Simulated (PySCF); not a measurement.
# CH₅ClF₂Si₂: core binding energies at several levels of theory

How much do the core binding energies of CH₅ClF₂Si₂ (`FC(F)([SiH3])[SiH2]Cl`) depend on the level of theory, and what does each level cost?

Programs: PySCF 2.14.0, with density-fitted response routines of our own. Each step states its level of theory. These are calculated values for one molecule in the gas phase, unless marked as measured. Atoms count from 0, in the outputs and in this text.

## Step 1: The molecule as given

11 atoms, charge 0, multiplicity 1; geometry from: GFN2-xTB. The atoms were then displaced at random by about 0.01 Å, so the start is not that level's minimum.

Bonds of the start (Å): F0–C1 1.41, C1–F2 1.39, C1–Si3 1.91, C1–Si4 1.94, Si4–Cl5 2.01, Si3–H6 1.46, Si3–H7 1.47, Si3–H8 1.45, Si4–H9 1.44, Si4–H10 1.48.

## Step 2: Optimising the geometry at PBE0-D3(BJ)/def2-SVP

Job settings and geometry (Å):

```
{"job": {"xc": "PBE0", "basis": "def2-SVP", "d3": "d3bj", "grid": 1, "shake": 0.01, "kind": "geom"}, "charge": 0, "multiplicity": 1}
F      0.184460    -1.852670     0.511030
C      0.042980    -0.653350    -0.216550
F      0.028730    -1.072900    -1.542840
Si    -1.673500     0.095800     0.157450
Si     1.668200     0.364580     0.073100
Cl     1.347420     2.219370    -0.639720
H     -1.655780     0.483740     1.568010
H     -2.648340    -0.969830    -0.102110
H     -1.871090     1.231320    -0.724940
H      2.746720    -0.284670    -0.633720
H      1.868300     0.412780     1.534620
```

Run with:

```
OMP_NUM_THREADS=1 python probes_run.py task.json out
```

The driver reads the jobs from task.json and runs them one after another.

Log:

```text
step   0  E = -1278.86234242  max force = 0.026086
step   1  E = -1278.86527949  max force = 0.007815
step   2  E = -1278.86598352  max force = 0.006282
step   3  E = -1278.86647125  max force = 0.002506
step   4  E = -1278.86671943  max force = 0.002150
step   5  E = -1278.86686206  max force = 0.003691
step   6  E = -1278.86693988  max force = 0.003471
step   7  E = -1278.86702335  max force = 0.001577
step   8  E = -1278.86704136  max force = 0.000600
step   9  E = -1278.86704616  max force = 0.000256
optimisation converged
```

Run time: 61 s. Hardware: 1 thread of Arm Neoverse V2, shared host; peak memory 0.51 GiB.

Relaxation path:

```tsv
step	energy from step 0 (eV)	largest force component (eV/Å)
0	0.0000	1.3414
1	-0.0799	0.4019
2	-0.0991	0.3230
3	-0.1124	0.1289
4	-0.1191	0.1106
5	-0.1230	0.1898
6	-0.1251	0.1785
7	-0.1274	0.0811
8	-0.1279	0.0309
9	-0.1280	0.0132
```

Distances of close pairs at the start and the end, largest changes first:

```tsv
bond	before (Å)	after (Å)	change (Å)
Si4–Cl5	2.013	2.064	+0.051
Si4–H9	1.444	1.486	+0.042
Si3–H8	1.452	1.488	+0.037
F0–C1	1.410	1.380	-0.030
Si3–H6	1.463	1.492	+0.028
Si3–H7	1.467	1.489	+0.022
C1–Si4	1.939	1.918	-0.021
C1–F2	1.391	1.372	-0.019
```

The end geometry stands in the next job.

```tsv
at the end point	value
point group (found at 0.08 Å tolerance)	C1
rotational constants (GHz, main isotopes)	2.466, 1.220, 1.023
dipole moment (D)	1.15
```

## Step 3: Core-electron binding energies: SCAN, X2C

Job settings and geometry (Å):

```
{"job": {"kind": "xps"}, "charge": 0, "multiplicity": 1}
F      0.252012    -1.790957     0.634491
C      0.063514    -0.703966    -0.194390
F      0.037669    -1.177729    -1.481750
Si    -1.657786     0.070315     0.196473
Si     1.629906     0.381268     0.023183
Cl     1.334832     2.126137    -1.039624
H     -1.601501     0.652984     1.568308
H     -2.665155    -1.024542     0.129246
H     -1.951818     1.130054    -0.806558
H      2.803486    -0.352223    -0.517345
H      1.792077     0.714417     1.462980
```

With the program's defaults for keys left out, this is: delta-SCF UKS SCAN, pcX-2 on the ionised atom, pcseg-1 elsewhere, spin-free X2C.

Log:

```text
ground state, core basis on atom 0 (F), 152 functions
  cycle   1  E = -1282.43290495  |g| = 6.61e-01
  cycle   2  E = -1282.26942666  |g| = 1.21e+00
  cycle   3  E = -1282.50331741  |g| = 8.82e-02
  cycle   4  E = -1282.50448767  |g| = 4.75e-02
  cycle   5  E = -1282.50499381  |g| = 1.51e-02
  cycle   6  E = -1282.50502879  |g| = 5.58e-03
  cycle   7  E = -1282.50503307  |g| = 8.14e-04
  cycle   8  E = -1282.50503415  |g| = 2.60e-04
  E(ground) = -1282.56973231 Eh
hole in F 1s of atom 0
  cycle   1  E = -1256.12525992  |g| = 2.58e+00
  cycle   2  E = -1255.20944989  |g| = 2.49e+00
  cycle   3  E = -1256.64838685  |g| = 8.11e-01
  cycle   4  E = -1256.92276886  |g| = 5.03e-01
  cycle   5  E = -1257.02117403  |g| = 1.71e-01
  cycle   6  E = -1257.03039583  |g| = 5.99e-02
  cycle   7  E = -1257.03176468  |g| = 1.28e-02
  cycle   8  E = -1257.03185224  |g| = 2.43e-03
  cycle   9  E = -1257.03185631  |g| = 5.52e-04
  cycle  10  E = -1257.03185594  |g| = 2.20e-04
  E(ion) = -1257.10249915 Eh   <S^2> = 0.7576   hole on atom = 1.000   binding energy = 692.999 eV
ground state, core basis on atom 1 (C), 152 functions
  cycle   1  E = -1282.46822275  |g| = 9.61e-02
  cycle   2  E = -1282.46586060  |g| = 1.43e-01
  cycle   3  E = -1282.46907610  |g| = 2.23e-02
  cycle   4  E = -1282.46914801  |g| = 8.91e-03
  cycle   5  E = -1282.46916624  |g| = 1.50e-03
  cycle   6  E = -1282.46916415  |g| = 4.75e-04
  E(ground) = -1282.53161970 Eh
hole in C 1s of atom 1
  cycle   1  E = -1271.06845521  |g| = 1.51e+00
  cycle   2  E = -1262.87783582  |g| = 3.54e+00
  cycle   3  E = -1270.96193963  |g| = 1.17e+00
  cycle   4  E = -1271.51180921  |g| = 6.03e-01
  cycle   5  E = -1271.62218441  |g| = 2.51e-01
  cycle   6  E = -1271.64231042  |g| = 1.02e-01
  cycle   7  E = -1271.64630450  |g| = 3.22e-02
  cycle   8  E = -1271.64661892  |g| = 1.18e-02
  cycle   9  E = -1271.64670414  |g| = 3.21e-03
  cycle  10  E = -1271.64671104  |g| = 1.34e-03
  cycle  11  E = -1271.64671462  |g| = 4.39e-04
  E(ion) = -1271.71028952 Eh   <S^2> = 0.7740   hole on atom = 1.000   binding energy = 294.463 eV
ground state, core basis on atom 3 (Si), 163 functions
  cycle   1  E = -1282.55382803  |g| = 2.87e-01
  cycle   2  E = -1282.55391313  |g| = 3.36e-02
  cycle   3  E = -1282.55390693  |g| = 2.45e-02
  cycle   4  E = -1282.55398113  |g| = 7.58e-03
  cycle   5  E = -1282.55399112  |g| = 1.30e-03
  cycle   6  E = -1282.55399481  |g| = 2.72e-04
  E(ground) = -1282.57487462 Eh
hole in Si 1s of atom 3
  cycle   1  E = -1213.61137975  |g| = 4.35e+00
  cycle   2  E = -1213.71355272  |g| = 2.12e+00
  cycle   3  E = -1214.34800318  |g| = 7.73e-01
  cycle   4  E = -1214.61850932  |g| = 3.80e-01
  cycle   5  E = -1214.66053662  |g| = 1.44e-01
  cycle   6  E = -1214.66850039  |g| = 2.90e-02
  cycle   7  E = -1214.66871215  |g| = 1.90e-02
  cycle   8  E = -1214.66890617  |g| = 3.80e-03
  cycle   9  E = -1214.66891369  |g| = 1.74e-03
  cycle  10  E = -1214.66891268  |g| = 6.80e-04
  cycle  11  E = -1214.66891452  |g| = 2.90e-04
  E(ion) = -1214.69792395 Eh   <S^2> = 0.7527   hole on atom = 1.000   binding energy = 1847.026 eV
hole in Si 2p of atom 3
  cycle   1  E = -1278.26852253  |g| = 1.23e+00
  cycle   2  E = -1278.13279513  |g| = 1.09e+00
  cycle   3  E = -1278.54419375  |g| = 3.17e-01
  cycle   4  E = -1278.58402665  |g| = 1.41e-01
  cycle   5  E = -1278.58929476  |g| = 4.57e-02
  cycle   6  E = -1278.59028302  |g| = 1.29e-02
  cycle   7  E = -1278.59036353  |g| = 4.28e-03
  cycle   8  E = -1278.59037092  |g| = 1.32e-03
  cycle   9  E = -1278.59037277  |g| = 6.36e-04
  cycle  10  E = -1278.59037456  |g| = 4.63e-04
  E(ion) = -1278.62269064 Eh   <S^2> = 0.7531   hole on atom = 1.002   binding energy = 107.544 eV
  2p3/2 = 107.324 eV   2p1/2 = 107.947 eV
ground state, core basis on atom 4 (Si), 163 functions
  cycle   1  E = -1282.55746492  |g| = 2.88e-01
  cycle   2  E = -1282.55750625  |g| = 4.15e-02
  cycle   3  E = -1282.55742996  |g| = 3.87e-02
  cycle   4  E = -1282.55774666  |g| = 1.02e-02
  cycle   5  E = -1282.55777012  |g| = 2.11e-03
  cycle   6  E = -1282.55777047  |g| = 2.96e-04
  E(ground) = -1282.57857019 Eh
hole in Si 1s of atom 4
  cycle   1  E = -1213.57571997  |g| = 4.35e+00
  cycle   2  E = -1213.23212962  |g| = 2.35e+00
  cycle   3  E = -1213.91845175  |g| = 1.07e+00
  cycle   4  E = -1214.55941067  |g| = 4.14e-01
  cycle   5  E = -1214.62555078  |g| = 1.83e-01
  cycle   6  E = -1214.63788307  |g| = 5.83e-02
  cycle   7  E = -1214.63918991  |g| = 1.85e-02
  cycle   8  E = -1214.63938060  |g| = 6.53e-03
  cycle   9  E = -1214.63939415  |g| = 2.97e-03
  cycle  10  E = -1214.63939637  |g| = 9.81e-04
  cycle  11  E = -1214.63939732  |g| = 4.19e-04
  E(ion) = -1214.66650025 Eh   <S^2> = 0.7526   hole on atom = 1.000   binding energy = 1847.982 eV
hole in Si 2p of atom 4
  cycle   1  E = -1278.23504737  |g| = 1.24e+00
  cycle   2  E = -1277.84132357  |g| = 1.32e+00
  cycle   3  E = -1278.45484801  |g| = 4.32e-01
  cycle   4  E = -1278.55667379  |g| = 1.34e-01
  cycle   5  E = -1278.56165530  |g| = 7.51e-02
  cycle   6  E = -1278.56399730  |g| = 1.61e-02
  cycle   7  E = -1278.56411831  |g| = 5.25e-03
  cycle   8  E = -1278.56412688  |g| = 3.07e-03
  cycle   9  E = -1278.56413027  |g| = 7.31e-04
  cycle  10  E = -1278.56413166  |g| = 2.73e-04
  E(ion) = -1278.59401223 Eh   <S^2> = 0.7521   hole on atom = 1.003   binding energy = 108.425 eV
  2p3/2 = 108.166 eV   2p1/2 = 108.792 eV
ground state, core basis on atom 5 (Cl), 163 functions
  cycle   1  E = -1282.64626198  |g| = 4.85e-01
  cycle   2  E = -1282.64634865  |g| = 5.02e-02
  cycle   3  E = -1282.64624932  |g| = 4.44e-02
  cycle   4  E = -1282.64672630  |g| = 9.39e-03
  cycle   5  E = -1282.64673700  |g| = 3.18e-03
  cycle   6  E = -1282.64673999  |g| = 6.96e-04
  cycle   7  E = -1282.64673944  |g| = 1.42e-04
  E(ground) = -1282.69285283 Eh
hole in Cl 1s of atom 5
  cycle   1  E = -1177.43306054  |g| = 5.47e+00
  cycle   2  E = -1177.57690035  |g| = 2.28e+00
  cycle   3  E = -1178.10755725  |g| = 1.08e+00
  cycle   4  E = -1178.62219695  |g| = 3.87e-01
  cycle   5  E = -1178.65845215  |g| = 2.35e-01
  cycle   6  E = -1178.67535352  |g| = 6.62e-02
  cycle   7  E = -1178.67677057  |g| = 2.39e-02
  cycle   8  E = -1178.67699825  |g| = 5.20e-03
  cycle   9  E = -1178.67700727  |g| = 2.98e-03
  cycle  10  E = -1178.67701044  |g| = 5.18e-04
  cycle  11  E = -1178.67701164  |g| = 1.64e-04
  E(ion) = -1178.73091238 Eh   <S^2> = 0.7520   hole on atom = 1.000   binding energy = 2828.948 eV
hole in Cl 2p of atom 5
  cycle   1  E = -1274.56954627  |g| = 1.70e+00
  cycle   2  E = -1274.38426365  |g| = 1.37e+00
  cycle   3  E = -1274.92544610  |g| = 4.70e-01
  cycle   4  E = -1275.01958965  |g| = 2.03e-01
  cycle   5  E = -1275.03043172  |g| = 9.33e-02
  cycle   6  E = -1275.03332541  |g| = 3.23e-02
  cycle   7  E = -1275.03373975  |g| = 5.59e-03
  cycle   8  E = -1275.03375220  |g| = 3.23e-03
  cycle   9  E = -1275.03375680  |g| = 6.38e-04
  cycle  10  E = -1275.03375695  |g| = 1.27e-04
  E(ion) = -1275.08799931 Eh   <S^2> = 0.7517   hole on atom = 1.001   binding energy = 206.939 eV
  2p3/2 = 206.356 eV   2p1/2 = 208.009 eV
```

It took 46 s on 1 thread of Arm Neoverse V2, shared host; peak memory 0.6 GiB.

The holes in one table. −ε is the ground-state orbital energy:

```tsv
hole	stands for	environment	ΔSCF (eV; 2p as the shell's mean)	−ε (eV)	⟨S²⟩
F1s on F0	F0, F2	fluorine of a CF2 group	693.00	667.4	0.758
C1s on C1	C1	fully substituted sp3 carbon bonded to 2 F and 2 Si	294.46	277.9	0.774
Si1s on Si3	Si3	silicon bonded to C, 3 H	1847.03	1793.8	0.753
Si2p on Si3	Si3	silicon bonded to C, 3 H	107.53	96.7	0.753
Si1s on Si4	Si4	silicon bonded to C, Cl, 2 H	1847.98	1794.9	0.753
Si2p on Si4	Si4	silicon bonded to C, Cl, 2 H	108.37	97.7	0.752
Cl1s on Cl5	Cl5	chlorine bonded to Si	2828.95	2764.0	0.752
Cl2p on Cl5	Cl5	chlorine bonded to Si	206.91	193.8	0.752
```

Each hole run stands for the others of its class of like atoms.

With the spin-orbit splitting: Si3 2p3/2 107.32, 2p1/2 107.95 eV; Si4 2p3/2 108.17, 2p1/2 108.79 eV; Cl5 2p3/2 206.36, 2p1/2 208.01 eV. The table gives each 2p level as the mean over the whole 2p shell (two parts 2p3/2, one part 2p1/2), which differs a little from the single hole in the log.

## Step 4: X-ray photoelectron lines: B3LYP, X2C

Same as in step 3 but for these lines:

```diff
@@ -1,2 +1,2 @@
-{"job": {"kind": "xps"}, "charge": 0, "multiplicity": 1}
+{"job": {"kind": "xps", "xc": "B3LYP"}, "charge": 0, "multiplicity": 1}
 F      0.252012    -1.790957     0.634491
```

Level: delta-SCF UKS B3LYP, pcX-2 on the ionised atom, pcseg-1 elsewhere, spin-free X2C.

Log:

```text
ground state, core basis on atom 0 (F), 152 functions
  cycle   1  E = -1282.50577920  |g| = 6.81e-01
  cycle   2  E = -1282.37294929  |g| = 1.14e+00
  cycle   3  E = -1282.58806157  |g| = 5.96e-02
  cycle   4  E = -1282.58862036  |g| = 3.21e-02
  cycle   5  E = -1282.58888048  |g| = 8.00e-03
  cycle   6  E = -1282.58888988  |g| = 3.67e-03
  cycle   7  E = -1282.58889117  |g| = 2.28e-04
  E(ground) = -1282.58893185 Eh
hole in F 1s of atom 0
  cycle   1  E = -1256.22110421  |g| = 2.60e+00
  cycle   2  E = -1255.99404588  |g| = 2.25e+00
  cycle   3  E = -1257.03767462  |g| = 4.87e-01
  cycle   4  E = -1257.06976893  |g| = 4.09e-01
  cycle   5  E = -1257.13336919  |g| = 5.46e-02
  cycle   6  E = -1257.13429992  |g| = 2.17e-02
  cycle   7  E = -1257.13452221  |g| = 3.84e-03
  cycle   8  E = -1257.13453074  |g| = 7.95e-04
  cycle   9  E = -1257.13453080  |g| = 1.97e-04
  E(ion) = -1257.13449446 Eh   <S^2> = 0.7551   hole on atom = 1.000   binding energy = 692.651 eV
ground state, core basis on atom 1 (C), 152 functions
  cycle   1  E = -1282.54568010  |g| = 7.46e-02
  cycle   2  E = -1282.54452726  |g| = 1.04e-01
  cycle   3  E = -1282.54633594  |g| = 1.05e-02
  cycle   4  E = -1282.54635252  |g| = 2.30e-03
  cycle   5  E = -1282.54635274  |g| = 5.28e-04
  cycle   6  E = -1282.54635374  |g| = 1.05e-04
  E(ground) = -1282.54651111 Eh
hole in C 1s of atom 1
  cycle   1  E = -1271.15433699  |g| = 1.51e+00
  cycle   2  E = -1265.19355689  |g| = 3.42e+00
  cycle   3  E = -1271.43637388  |g| = 7.44e-01
  cycle   4  E = -1271.65023412  |g| = 4.73e-01
  cycle   5  E = -1271.71857230  |g| = 1.40e-01
  cycle   6  E = -1271.72530810  |g| = 4.17e-02
  cycle   7  E = -1271.72603835  |g| = 1.38e-02
  cycle   8  E = -1271.72609897  |g| = 6.25e-03
  cycle   9  E = -1271.72611941  |g| = 1.76e-03
  cycle  10  E = -1271.72612073  |g| = 7.44e-04
  cycle  11  E = -1271.72612201  |g| = 1.84e-04
  E(ion) = -1271.72622159 Eh   <S^2> = 0.7625   hole on atom = 1.000   binding energy = 294.435 eV
ground state, core basis on atom 3 (Si), 163 functions
  cycle   1  E = -1282.60453360  |g| = 1.65e-01
  cycle   2  E = -1282.60450520  |g| = 4.74e-02
  cycle   3  E = -1282.60450058  |g| = 4.06e-02
  cycle   4  E = -1282.60483305  |g| = 9.80e-03
  cycle   5  E = -1282.60485008  |g| = 1.60e-03
  cycle   6  E = -1282.60484854  |g| = 1.70e-04
  E(ground) = -1282.60500300 Eh
hole in Si 1s of atom 3
  cycle   1  E = -1213.69932800  |g| = 4.39e+00
  cycle   2  E = -1214.06541268  |g| = 1.99e+00
  cycle   3  E = -1214.61838786  |g| = 5.78e-01
  cycle   4  E = -1214.74867406  |g| = 2.70e-01
  cycle   5  E = -1214.77369166  |g| = 8.52e-02
  cycle   6  E = -1214.77637918  |g| = 1.44e-02
  cycle   7  E = -1214.77646158  |g| = 6.48e-03
  cycle   8  E = -1214.77648293  |g| = 7.22e-04
  cycle   9  E = -1214.77648439  |g| = 2.91e-04
  E(ion) = -1214.77664719 Eh   <S^2> = 0.7519   hole on atom = 1.000   binding energy = 1845.704 eV
hole in Si 2p of atom 3
  cycle   1  E = -1278.32647205  |g| = 1.22e+00
  cycle   2  E = -1278.35481118  |g| = 9.65e-01
  cycle   3  E = -1278.63666796  |g| = 1.94e-01
  cycle   4  E = -1278.65002517  |g| = 9.93e-02
  cycle   5  E = -1278.65281556  |g| = 2.63e-02
  cycle   6  E = -1278.65313348  |g| = 6.65e-03
  cycle   7  E = -1278.65315392  |g| = 1.07e-03
  cycle   8  E = -1278.65315466  |g| = 4.69e-04
  E(ion) = -1278.65331407 Eh   <S^2> = 0.7529   hole on atom = 1.002   binding energy = 107.531 eV
  2p3/2 = 107.312 eV   2p1/2 = 107.931 eV
ground state, core basis on atom 4 (Si), 163 functions
  cycle   1  E = -1282.60799816  |g| = 1.65e-01
  cycle   2  E = -1282.60808844  |g| = 4.02e-02
  cycle   3  E = -1282.60816428  |g| = 2.65e-02
  cycle   4  E = -1282.60830306  |g| = 6.17e-03
  cycle   5  E = -1282.60830961  |g| = 1.27e-03
  cycle   6  E = -1282.60831051  |g| = 1.49e-04
  E(ground) = -1282.60819657 Eh
hole in Si 1s of atom 4
  cycle   1  E = -1213.66518266  |g| = 4.39e+00
  cycle   2  E = -1213.74003055  |g| = 2.16e+00
  cycle   3  E = -1214.33885310  |g| = 8.39e-01
  cycle   4  E = -1214.69209635  |g| = 3.26e-01
  cycle   5  E = -1214.74239217  |g| = 1.03e-01
  cycle   6  E = -1214.74604079  |g| = 3.27e-02
  cycle   7  E = -1214.74646496  |g| = 6.98e-03
  cycle   8  E = -1214.74649355  |g| = 1.76e-03
  cycle   9  E = -1214.74649474  |g| = 5.88e-04
  cycle  10  E = -1214.74649425  |g| = 2.10e-04
  E(ion) = -1214.74639251 Eh   <S^2> = 0.7519   hole on atom = 1.000   binding energy = 1846.614 eV
hole in Si 2p of atom 4
  cycle   1  E = -1278.29415567  |g| = 1.23e+00
  cycle   2  E = -1278.12916376  |g| = 1.16e+00
  cycle   3  E = -1278.56709041  |g| = 3.18e-01
  cycle   4  E = -1278.62222578  |g| = 9.00e-02
  cycle   5  E = -1278.62493487  |g| = 4.57e-02
  cycle   6  E = -1278.62577361  |g| = 7.62e-03
  cycle   7  E = -1278.62580365  |g| = 1.39e-03
  cycle   8  E = -1278.62580385  |g| = 6.90e-04
  cycle   9  E = -1278.62580563  |g| = 3.11e-04
  E(ion) = -1278.62565008 Eh   <S^2> = 0.7526   hole on atom = 1.002   binding energy = 108.371 eV
  2p3/2 = 108.103 eV   2p1/2 = 108.726 eV
ground state, core basis on atom 5 (Cl), 163 functions
  cycle   1  E = -1282.72342397  |g| = 2.63e-01
  cycle   2  E = -1282.72358274  |g| = 4.14e-02
  cycle   3  E = -1282.72364700  |g| = 2.51e-02
  cycle   4  E = -1282.72377519  |g| = 5.21e-03
  cycle   5  E = -1282.72377822  |g| = 1.59e-03
  cycle   6  E = -1282.72378000  |g| = 2.24e-04
  E(ground) = -1282.72385730 Eh
hole in Cl 1s of atom 5
  cycle   1  E = -1177.60486255  |g| = 5.52e+00
  cycle   2  E = -1178.21822835  |g| = 2.09e+00
  cycle   3  E = -1178.71061898  |g| = 6.11e-01
  cycle   4  E = -1178.82650352  |g| = 2.53e-01
  cycle   5  E = -1178.84830233  |g| = 1.05e-01
  cycle   6  E = -1178.85188043  |g| = 1.73e-02
  cycle   7  E = -1178.85199051  |g| = 6.16e-03
  cycle   8  E = -1178.85200808  |g| = 8.49e-04
  cycle   9  E = -1178.85200822  |g| = 1.63e-04
  E(ion) = -1178.85216548 Eh   <S^2> = 0.7512   hole on atom = 1.000   binding energy = 2826.493 eV
hole in Cl 2p of atom 5
  cycle   1  E = -1274.67108942  |g| = 1.66e+00
  cycle   2  E = -1274.79009323  |g| = 1.16e+00
  cycle   3  E = -1275.11672023  |g| = 1.85e-01
  cycle   4  E = -1275.12580619  |g| = 1.35e-01
  cycle   5  E = -1275.13215026  |g| = 3.05e-02
  cycle   6  E = -1275.13247701  |g| = 8.93e-03
  cycle   7  E = -1275.13250999  |g| = 8.19e-04
  cycle   8  E = -1275.13251062  |g| = 2.93e-04
  E(ion) = -1275.13258563 Eh   <S^2> = 0.7520   hole on atom = 1.001   binding energy = 206.569 eV
  2p3/2 = 205.926 eV   2p1/2 = 207.576 eV
```

Run time: 67 s. Hardware: 1 thread of Arm Neoverse V2, shared host; peak memory 0.71 GiB.

Binding energies by hole, beside the orbital energy of the ground state; the difference holds orbital relaxation and, for a density functional, its self-interaction error:

```tsv
hole	stands for	environment	ΔSCF (eV; 2p as the shell's mean)	−ε (eV)	⟨S²⟩
F1s on F0	F0, F2	fluorine of a CF2 group	692.65	672.8	0.755
C1s on C1	C1	fully substituted sp3 carbon bonded to 2 F and 2 Si	294.44	281.1	0.762
Si1s on Si3	Si3	silicon bonded to C, 3 H	1845.70	1803.4	0.752
Si2p on Si3	Si3	silicon bonded to C, 3 H	107.52	99.3	0.753
Si1s on Si4	Si4	silicon bonded to C, Cl, 2 H	1846.61	1804.4	0.752
Si2p on Si4	Si4	silicon bonded to C, Cl, 2 H	108.31	100.2	0.753
Cl1s on Cl5	Cl5	chlorine bonded to Si	2826.49	2772.3	0.751
Cl2p on Cl5	Cl5	chlorine bonded to Si	206.48	196.5	0.752
```

Each hole run stands for the others of its class of like atoms.

With the spin-orbit splitting: Si3 2p3/2 107.31, 2p1/2 107.93 eV; Si4 2p3/2 108.10, 2p1/2 108.73 eV; Cl5 2p3/2 205.93, 2p1/2 207.58 eV. The table gives each 2p level as the mean over the whole 2p shell (two parts 2p3/2, one part 2p1/2), which differs a little from the single hole in the log.

(Continued in part 2 of 4.)
